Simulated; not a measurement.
# HfAu2: one candidate structure, part 2 of 3

Where does HfAu2 go from the start given, marcasite type (Pnnm, No. 58)?

DFT PBE, scalar-relativistic, plane waves, PAW. Earlier steps stand in the parts before.

## (4) Coarse relaxation

The input, input.yaml:

```yaml
crystal:
  lattice:
    - [-1.7522280913, 1.8365559341, 4.3735324431]
    - [1.7522280913, -1.8365559341, 4.3735324431]
    - [1.7522280913, 1.8365559341, -4.3735324431]
  atoms:
    - { symbol: Hf, position: [0.0, 0.0, 0.0] }
    - { symbol: Au, position: [0.3335685284, 0.3335685284, 0.0] }
    - { symbol: Au, position: [0.6664314716, 0.6664314716, 0.0] }
basis:
  ecutwfc: 420
kpoints:
  mp_grid: { grid: [6, 6, 6] }
hamiltonian:
  xc: pbe
scf:
  occupations: { method: gaussian, width: 0.1 }
  lower_state_search: "off"
output:
  forces: true
  stress: true
  eigenvalues: true
relax:
  adjacent_minimum: "off"
  f_tol: 0.04
  max_steps: 70
  cell: { stress_tol: 0.4 }
```

The run is started by

```console
$ dft run input.yaml --threads 1 --pin off --max-ram 2560MiB --backend cpu --events-out ev --progress --plain --runs-dir out
```

The program printed:

```text
Warning: RAYON_NUM_THREADS=1 ignored (pool sized by the plan → 1); use --threads N
Engine: dft, aarch64-unknown-linux-gnu
Pseudopotentials: kind: paw
Pseudopotential: Hf, paw, valence charge 26, recommended cutoff 420 eV (normal), Hf.paw
Pseudopotential: Au, paw, valence charge 19, recommended cutoff 420 eV (normal), Au.paw
Functional definition: PBE
  parameter kappa = 0.804
  parameter beta = 0.06672455060314922
  exchange = pbe_x(kappa = kappa, mu = beta*pi^2/3)
  correlation = pbe_c(beta = beta)
Crystal: 3 atoms, lattice volume = 56.297 Å³
Basis set: ecut = 420 eV, 1101 PW (Γ), exchange–correlation on 72×72×72 points (8 copies of the dense FFT grid, shifted against one another)
Bands: 39, of which v1, the nominal top of the filled ones, is band 32 counted from 1 (31 counted from 0)
Symmetry: 8 space group operations
Space group: Immm (ITA 71), of the structure as read, at distance tolerance 3.8e-5 Å
k-points: 46 of 216
Non-local potential: Hf, projectors of the file, l = 0: 3, l = 1: 2, l = 2: 2, l = 3: 3
Non-local potential: Au, projectors of the file, l = 0: 3, l = 1: 2, l = 2: 2, l = 3: 1
PAW form: soft (Blöchl's): semilocal exchange-correlation on the pseudo side does not see the compensation charge
PAW one-centre angular grid: Hf, 590 points (default); XC on 64 Gauss nodes
PAW one-centre angular grid: Au, 590 points (default); XC on 64 Gauss nodes
Initial density: superposition of atomic densities (neutral atoms: chi_scale 0, normalization atom), corrected by the library's trained network
Initial wavefunctions: pseudopotential atomic-orbital guess
Functional: x = pbe(κ = 0.804, μ = 0.2195149727645171), c = pbe(β = 0.06672455060314922)
SCF iter   1: F=—  HF=-42021.724400 eV  |F-HF|=—  |Δ(HF+E_count)|=         —  Δρ=5.26e-3  dr2=1.46e-2  ethr=1.77e-3  ⟨swp⟩=5.6  Hψ=5790  notcnv=0
preconditioner: auto → Kerker (q_TF=auto, 2.787 Å⁻¹)  [metal: Δε(μ)=0.028 eV  Ē_g=14.451 eV  σ=0.100 eV  W_gap=0.16  n_scr=18 (ndim 8)  ℏωp=33.6 eV  f_vac=0.000  D(μ)=2.05/eV (n_scr^D=14)]
SCF iter   2: F=—  HF=-42021.724438 eV  |F-HF|=—  |Δ(HF+E_count)|=   3.73e-5  Δρ=3.20e-3  dr2=6.56e-3  ethr=2.28e-5  ⟨swp⟩=1.8  Hψ=2264  notcnv=0
SCF iter   3: F=—  HF=-42021.723599 eV  |F-HF|=—  |Δ(HF+E_count)|=   8.39e-4  Δρ=5.38e-4  dr2=1.66e-4  ethr=1.02e-5  ⟨swp⟩=2.0  Hψ=2292  notcnv=0
SCF iter   4: F=—  HF=-42021.723618 eV  |F-HF|=—  |Δ(HF+E_count)|=   1.98e-5  Δρ=3.16e-4  dr2=5.22e-5  ethr=2.60e-7  ⟨swp⟩=2.0  Hψ=3096  notcnv=0
SCF iter   5: F=—  HF=-42021.723573 eV  |F-HF|=—  |Δ(HF+E_count)|=   4.53e-5  Δρ=9.13e-5  dr2=4.70e-6  ethr=8.16e-8  ⟨swp⟩=2.3  Hψ=3127  notcnv=0
SCF iter   6: F=—  HF=-42021.723571 eV  |F-HF|=—  |Δ(HF+E_count)|=   1.60e-6  Δρ=3.77e-5  dr2=7.36e-7  ethr=7.34e-9  ⟨swp⟩=2.3  Hψ=2731  notcnv=0
SCF iter   7: F=-42021.723571 eV  HF=-42021.723572 eV  |F-HF|=3.87e-8  |Δ(HF+E_count)|=   1.44e-7  Δρ=1.41e-5  dr2=9.56e-8  ethr=1.56e-10  ⟨swp⟩=6.8  Hψ=8513  notcnv=0
SCF 1 converged in 7 iterations: F = -42021.723571 eV  dr2 = 9.56e-8
relax step   1: F+E_penalty+E_count = -42021.72357148 eV  Δ(F+E_penalty+E_count) = +0.000e0 eV  max|allowed force component| = 5.178e-2 eV/Å  Δτ_max = 0.0000 Å  P = +0.091 GPa  Ω = 56.297 Å³  (7 SCF iters, dr2 threshold 1.00e-7 eV, accepted)
Crystal: 3 atoms, lattice volume = 56.345 Å³
Initial density: handed on by an earlier stage of this run
Initial wavefunctions: those handed on with the density
iter 1 solved again at ethr=7.93e-6 eV; its pass at ethr=3.10e-3 eV (dr2=5.08e-3 eV) is discarded
SCF iter   1: F=—  HF=-42021.725539 eV  |F-HF|=—  |Δ(HF+E_count)|=         —  Δρ=2.30e-3  dr2=5.15e-3  ethr=7.93e-6  ⟨swp⟩=1.3  Hψ=7854  notcnv=0
preconditioner: auto → Kerker (q_TF=auto, 2.787 Å⁻¹)  [metal: Δε(μ)=0.063 eV  Ē_g=14.441 eV  σ=0.100 eV  W_gap=0.35  n_scr=18 (ndim 8)  ℏωp=33.6 eV  f_vac=0.000  D(μ)=2.11/eV (n_scr^D=14)]
SCF iter   2: F=—  HF=-42021.724580 eV  |F-HF|=—  |Δ(HF+E_count)|=   9.59e-4  Δρ=1.34e-3  dr2=1.96e-3  ethr=7.93e-6  ⟨swp⟩=1.0  Hψ=1794  notcnv=0
SCF iter   3: F=—  HF=-42021.724018 eV  |F-HF|=—  |Δ(HF+E_count)|=   5.62e-4  Δρ=2.12e-4  dr2=2.82e-5  ethr=3.06e-6  ⟨swp⟩=2.0  Hψ=2391  notcnv=0
SCF iter   4: F=—  HF=-42021.724023 eV  |F-HF|=—  |Δ(HF+E_count)|=   5.02e-6  Δρ=1.24e-4  dr2=1.17e-5  ethr=4.40e-8  ⟨swp⟩=2.0  Hψ=3196  notcnv=0
SCF iter   5: F=—  HF=-42021.724010 eV  |F-HF|=—  |Δ(HF+E_count)|=   1.33e-5  Δρ=4.06e-5  dr2=1.34e-6  ethr=1.83e-8  ⟨swp⟩=2.1  Hψ=3184  notcnv=0
SCF iter   6: F=-42021.724009 eV  HF=-42021.724009 eV  |F-HF|=4.62e-8  |Δ(HF+E_count)|=   2.88e-7  Δρ=1.55e-5  dr2=1.31e-7  ethr=4.69e-10  ⟨swp⟩=5.3  Hψ=7482  notcnv=0
SCF 2 converged in 6 iterations: F = -42021.724009 eV  dr2 = 1.31e-7
relax step   2: F+E_penalty+E_count = -42021.72400941 eV  Δ(F+E_penalty+E_count) = -4.379e-4 eV  max|allowed force component| = 7.772e-2 eV/Å  Δτ_max = 0.0099 Å  P = -0.232 GPa  Ω = 56.345 Å³  energy of the carried Pulay correction = -1.636e-5 eV  (6 SCF iters, dr2 threshold 3.00e-7 eV, accepted)
Crystal: 3 atoms, lattice volume = 56.242 Å³
iter 1 solved again at ethr=1.42e-6 eV; its pass at ethr=3.10e-3 eV (dr2=9.07e-4 eV) is discarded
SCF iter   1: F=—  HF=-42021.725037 eV  |F-HF|=—  |Δ(HF+E_count)|=         —  Δρ=1.08e-3  dr2=8.84e-4  ethr=1.42e-6  ⟨swp⟩=2.4  Hψ=7468  notcnv=0
preconditioner: auto → Kerker (q_TF=auto, 2.788 Å⁻¹)  [metal: Δε(μ)=0.068 eV  Ē_g=14.451 eV  σ=0.100 eV  W_gap=0.36  n_scr=18 (ndim 8)  ℏωp=33.6 eV  f_vac=0.000  D(μ)=1.97/eV (n_scr^D=14)]
SCF iter   2: F=—  HF=-42021.724855 eV  |F-HF|=—  |Δ(HF+E_count)|=   1.81e-4  Δρ=5.83e-4  dr2=2.57e-4  ethr=1.38e-6  ⟨swp⟩=1.4  Hψ=1884  notcnv=0
SCF iter   3: F=—  HF=-42021.724786 eV  |F-HF|=—  |Δ(HF+E_count)|=   6.92e-5  Δρ=1.45e-4  dr2=1.99e-5  ethr=4.01e-7  ⟨swp⟩=2.0  Hψ=2701  notcnv=0
SCF iter   4: F=—  HF=-42021.724775 eV  |F-HF|=—  |Δ(HF+E_count)|=   1.15e-5  Δρ=6.21e-5  dr2=3.48e-6  ethr=3.11e-8  ⟨swp⟩=2.0  Hψ=3188  notcnv=0
SCF iter   5: F=—  HF=-42021.724773 eV  |F-HF|=—  |Δ(HF+E_count)|=   1.25e-6  Δρ=3.19e-5  dr2=7.42e-7  ethr=5.44e-9  ⟨swp⟩=2.1  Hψ=2773  notcnv=0
SCF iter   6: F=-42021.724773 eV  HF=-42021.724773 eV  |F-HF|=2.27e-8  |Δ(HF+E_count)|=   1.70e-7  Δρ=7.57e-6  dr2=4.80e-8  ethr=4.69e-10  ⟨swp⟩=4.1  Hψ=6400  notcnv=0
SCF 3 converged in 6 iterations: F = -42021.724773 eV  dr2 = 4.80e-8
relax step   3: F+E_penalty+E_count = -42021.72477318 eV  Δ(F+E_penalty+E_count) = -7.638e-4 eV  max|allowed force component| = 1.409e-2 eV/Å  Δτ_max = 0.0052 Å  P = +0.095 GPa  Ω = 56.242 Å³  energy of the carried Pulay correction = +1.882e-5 eV  (6 SCF iters, dr2 threshold 3.00e-7 eV, accepted)
Crystal: 3 atoms, lattice volume = 56.269 Å³
Basis set: ecut = 420 eV, 1109 PW (Γ), exchange–correlation on 72×72×72 points (8 copies of the dense FFT grid, shifted against one another)
iter 1 solved again at ethr=1.72e-6 eV; its pass at ethr=3.10e-3 eV (dr2=1.10e-3 eV) is discarded
SCF iter   1: F=—  HF=-42021.725388 eV  |F-HF|=—  |Δ(HF+E_count)|=         —  Δρ=9.36e-4  dr2=7.77e-4  ethr=1.72e-6  ⟨swp⟩=2.0  Hψ=7582  notcnv=0
preconditioner: auto → Kerker (q_TF=auto, 2.787 Å⁻¹)  [metal: Δε(μ)=0.064 eV  Ē_g=14.449 eV  σ=0.100 eV  W_gap=0.32  n_scr=18 (ndim 8)  ℏωp=33.6 eV  f_vac=0.000  D(μ)=1.73/eV (n_scr^D=10)]
SCF iter   2: F=—  HF=-42021.725251 eV  |F-HF|=—  |Δ(HF+E_count)|=   1.36e-4  Δρ=5.46e-4  dr2=2.83e-4  ethr=1.21e-6  ⟨swp⟩=1.0  Hψ=1794  notcnv=0
SCF iter   3: F=—  HF=-42021.725169 eV  |F-HF|=—  |Δ(HF+E_count)|=   8.27e-5  Δρ=1.04e-4  dr2=1.26e-5  ethr=4.42e-7  ⟨swp⟩=2.0  Hψ=2714  notcnv=0
SCF iter   4: F=—  HF=-42021.725153 eV  |F-HF|=—  |Δ(HF+E_count)|=   1.61e-5  Δρ=6.58e-5  dr2=3.25e-6  ethr=1.97e-8  ⟨swp⟩=2.0  Hψ=3233  notcnv=0
SCF iter   5: F=—  HF=-42021.725155 eV  |F-HF|=—  |Δ(HF+E_count)|=   2.59e-6  Δρ=3.07e-5  dr2=5.47e-7  ethr=5.08e-9  ⟨swp⟩=2.0  Hψ=2792  notcnv=0
SCF iter   6: F=—  HF=-42021.725155 eV  |F-HF|=—  |Δ(HF+E_count)|=   1.10e-7  Δρ=7.65e-6  dr2=3.41e-8  ethr=8.55e-10  ⟨swp⟩=2.8  Hψ=2900  notcnv=0
SCF iter   7: F=—  HF=-42021.725155 eV  |F-HF|=—  |Δ(HF+E_count)|=   1.76e-9  Δρ=2.11e-6  dr2=2.62e-9  ethr=5.32e-11  ⟨swp⟩=2.1  Hψ=3154  notcnv=0
SCF iter   8: F=-42021.725155 eV  HF=-42021.725155 eV  |F-HF|=1.46e-11  |Δ(HF+E_count)|=  1.60e-10  Δρ=5.10e-7  dr2=1.29e-10  ethr=3.00e-12  ⟨swp⟩=4.1  Hψ=6378  notcnv=0
SCF 4 converged in 8 iterations: F = -42021.725155 eV  dr2 = 1.29e-10
relax step   4: F+E_penalty+E_count = -42021.72515512 eV  Δ(F+E_penalty+E_count) = -3.819e-4 eV  max|allowed force component| = 1.779e-2 eV/Å  Δτ_max = 0.0030 Å  P = +0.044 GPa  Ω = 56.269 Å³  energy of the carried Pulay correction = +9.774e-6 eV  (8 SCF iters, accepted)
Initial wavefunctions: pseudopotential atomic-orbital guess (no wavefunctions were taken with the density)
iter 1 solved again at ethr=1.07e-8 eV; its pass at ethr=3.10e-3 eV (dr2=6.85e-6 eV) is discarded
SCF iter   1: F=—  HF=-42021.725111 eV  |F-HF|=—  |Δ(HF+E_count)|=         —  Δρ=1.48e-4  dr2=2.95e-7  ethr=1.07e-8  ⟨swp⟩=3.3  Hψ=10935  notcnv=0
preconditioner: auto → Kerker (q_TF=auto, 2.787 Å⁻¹)  [metal: Δε(μ)=0.066 eV  Ē_g=14.449 eV  σ=0.100 eV  W_gap=0.34  n_scr=18 (ndim 8)  ℏωp=33.6 eV  f_vac=0.000  D(μ)=1.75/eV (n_scr^D=10)]
SCF iter   2: F=—  HF=-42021.725137 eV  |F-HF|=—  |Δ(HF+E_count)|=   2.57e-5  Δρ=7.54e-5  dr2=7.65e-8  ethr=4.60e-10  ⟨swp⟩=1.2  Hψ=1813  notcnv=0
SCF iter   3: F=-42021.725147 eV  HF=-42021.725147 eV  |F-HF|=4.51e-10  |Δ(HF+E_count)|=   1.01e-5  Δρ=7.85e-7  dr2=1.56e-10  ethr=3.00e-12  ⟨swp⟩=4.0  Hψ=7917  notcnv=0
SCF 5 converged in 3 iterations: F = -42021.725147 eV  dr2 = 1.56e-10
relax step   5: F+E_penalty+E_count = -42021.72514718 eV  Δ(F+E_penalty+E_count) = +7.938e-6 eV  max|allowed force component| = 1.777e-2 eV/Å  Δτ_max = 0.0000 Å  P = +0.044 GPa  Ω = 56.269 Å³  stress off target by 1.76e-1 GPa  SCF on the basis re-selected at this cell (its energy is not comparable with the rows above)  (3 SCF iters)
basis re-selected at this cell: Δ(F+E_penalty+E_count) = +7.938e-6 eV, ΔP = -0.000 GPa vs the last step (what re-selecting the basis moved, of the pressure what is left beyond the Pulay correction that the steps carried, after the strain that the cell walked since its last selection, with what the two solves' SCF thresholds leave and, on support functions, any second-order correction that the steps lacked; it is no measure of the basis error at this ecutwfc). This SCF's stress stands 1.76e-1 GPa from its target on what of the cell is left free (relax.cell.stress_tol is 4.00e-1 GPa) and its largest allowed force component is 1.78e-2 eV/Å (relax.f_tol is 4.00e-2 eV/Å): within both
SCF converged after 3 iterations
Free energy (F): -42021.725147 eV
Harris-Foulkes:  -42021.725147 eV  (|F-HF|=4.51e-10)
Internal energy: -42021.716404 eV  (E = F + TS)
E sigma→0 (E₀):  -42021.720776 eV
Entropy (-TS):   -0.008743 eV (-2.914 meV/atom)
Fermi energy:    21.224265 eV
--- Per-component energies (eV) ---
  E_band       = -395.244107
  E_kinetic    = 1628.591665
  E_local      = -8499.292888  (includes V_loc(G=0)·N_el)
  E_nonlocal   = -1102.494942
  E_hartree    = 3844.695174
  E_xc         = -757.179054
  E_vxc        = -818.248143  (∫ρ·V_xc dr)
  E_paw        = -26336.503263  (= ΣΔE_a)
  E_vpaw       = 706.808143  (= ΣTr[D̂ρ^β])
  E_aug_tail   = 0.002791  (compensation charges beyond the density's cutoff)
  E_ewald      = -10799.535887
  E_smearing   = -0.008743  (= −TS)
  E_closure    = -0.000000  (closes the sum)
  Σ components = -42021.725147   (vs F -42021.725147, Δ=0.00e0)
--- Forces (eV/Å), atoms counted from 1 ---
  atom   1  Hf     0.00000000     0.00000000     0.00000000
  atom   2  Au    -0.00000000     0.00000000    -0.01777097
  atom   3  Au     0.00000000    -0.00000000     0.01777097
  max |Σ_I F_I| component: 3.47e-18 eV/Å
--- Stress (GPa, compression-positive) ---
       -0.001274      -0.000000       0.000000
       -0.000000       0.175999      -0.000000
        0.000000      -0.000000      -0.042431
  P = ⅓ Tr σ = 0.0441 GPa (0.441 kbar)
--- Band table (eV; the first three rows and the last of 46) ---
  k-point 0: bands = ["-85.4560", "-85.4481", "-41.9035", "-36.9629", "-36.8793", "-36.8676", "-36.8391", "-36.8053", "-36.7869", "-10.5360", "-10.5155", "-10.4411", "8.1270", "8.1309", "8.1316", "8.1374", "8.1403", "8.1503", "8.1529", "11.3996", "14.7583", "15.2804", "15.3177", "15.4992", "15.8199", "15.9623", "16.1063", "16.1867", "16.2455", "17.3496", "19.0246", "21.2980", "21.3173", "22.0721", "22.6713", "24.1364", "27.3478", "29.8469", "29.8663"]
  k-point 1: bands = ["-85.4551", "-85.4488", "-41.9017", "-36.9611", "-36.8914", "-36.8608", "-36.8260", "-36.8161", "-36.7921", "-10.5346", "-10.5292", "-10.4842", "8.1286", "8.1311", "8.1360", "8.1394", "8.1398", "8.1475", "8.1497", "12.2126", "14.9342", "14.9656", "15.2178", "15.5187", "15.5926", "15.8811", "15.9952", "16.1281", "16.6980", "17.3141", "19.5858", "20.9311", "21.3704", "21.5595", "23.4815", "25.1392", "26.7255", "27.4155", "28.2076"]
  k-point 2: bands = ["-85.4535", "-85.4503", "-41.8977", "-36.9529", "-36.8960", "-36.8656", "-36.8507", "-36.8009", "-36.7944", "-10.5694", "-10.5662", "-10.5188", "8.1291", "8.1309", "8.1374", "8.1430", "8.1432", "8.1465", "8.1484", "13.4938", "14.6199", "14.9187", "15.3735", "15.4946", "15.7563", "15.9916", "16.4038", "16.7517", "16.9744", "17.4470", "19.4642", "19.9519", "21.4403", "22.2660", "22.7725", "23.3725", "27.0254", "27.7807", "28.6453"]
  k-point 45: bands = ["-85.4544", "-85.4497", "-41.9043", "-36.9269", "-36.9140", "-36.8720", "-36.8434", "-36.8009", "-36.7826", "-10.5459", "-10.5140", "-10.4399", "8.1269", "8.1306", "8.1334", "8.1383", "8.1394", "8.1486", "8.1527", "13.5121", "14.0447", "14.1228", "14.2383", "15.3747", "15.6044", "15.6253", "16.5864", "16.6193", "16.7456", "16.9128", "17.7068", "21.1809", "23.3450", "23.4600", "23.6300", "24.2645", "24.3600", "25.8766", "29.7879"]
--- Relaxed structure (4 steps of the walk, 4 accepted, 1 SCFs on fresh bases) ---
  F+E_penalty+E_count = -42021.72514718 eV   max|allowed force component| = 1.777e-2 eV/Å   (the final SCF, on the basis selected at the relaxed cell)
  cell:  # Å, volume = 56.2688 Å³
    - [-1.7328975611819384, 1.8505733380622662, 4.386604567545135]
    - [1.7328975611819384, -1.8505733380622662, 4.386604567545135]
    - [1.7328975611819384, 1.8505733380622662, -4.386604567545135]
  atoms:
    - { symbol: Hf, position: [6.61068788424344e-20, 6.61068788424344e-20, 0.0] }
    - { symbol: Au, position: [0.33338746491914484, 0.33338746491914484, 0.0] }
    - { symbol: Au, position: [0.6666125350808553, 0.6666125350808553, 0.0] }
```

It took 33 s on 1 thread of Arm Neoverse V1, shared host; peak memory 0.41 GiB.

Step by step:

| step | energy from step 1 (eV/cell) | largest force component (eV/Å) | pressure (GPa) | volume (Å³) |
| --- | --- | --- | --- | --- |
| 1 | 0.0000 | 0.0518 | 0.09 | 56.30 |
| 2 | -0.0004 | 0.0777 | -0.23 | 56.34 |
| 3 | -0.0012 | 0.0141 | 0.10 | 56.24 |
| 4 | -0.0016 | 0.0178 | 0.04 | 56.27 |
| 5 | -0.0016 | 0.0178 | 0.04 | 56.27 |

Step 1 is the start. Step 5 repeats the geometry before it on a plane-wave basis chosen anew for that cell, so its energy need not be comparable with the rows above.

Lengths and angles in the start's conventional setting:

|  | before | after | change |
| --- | --- | --- | --- |
| a (Å) | 3.504 | 3.466 | -1.1 % |
| b (Å) | 3.673 | 3.701 | +0.8 % |
| c (Å) | 8.747 | 8.773 | +0.3 % |
| volume (Å³/atom) | 18.77 | 18.76 | -0.1 % |
| shortest distance (Å) | 2.912 | 2.923 | +0.4 % |
| space group (0.01 Å) | Immm | Immm | same |

The run keeps the 8 symmetry operations of the start, so it could not have lowered the symmetry.

(Continued in part 3 of 3.)
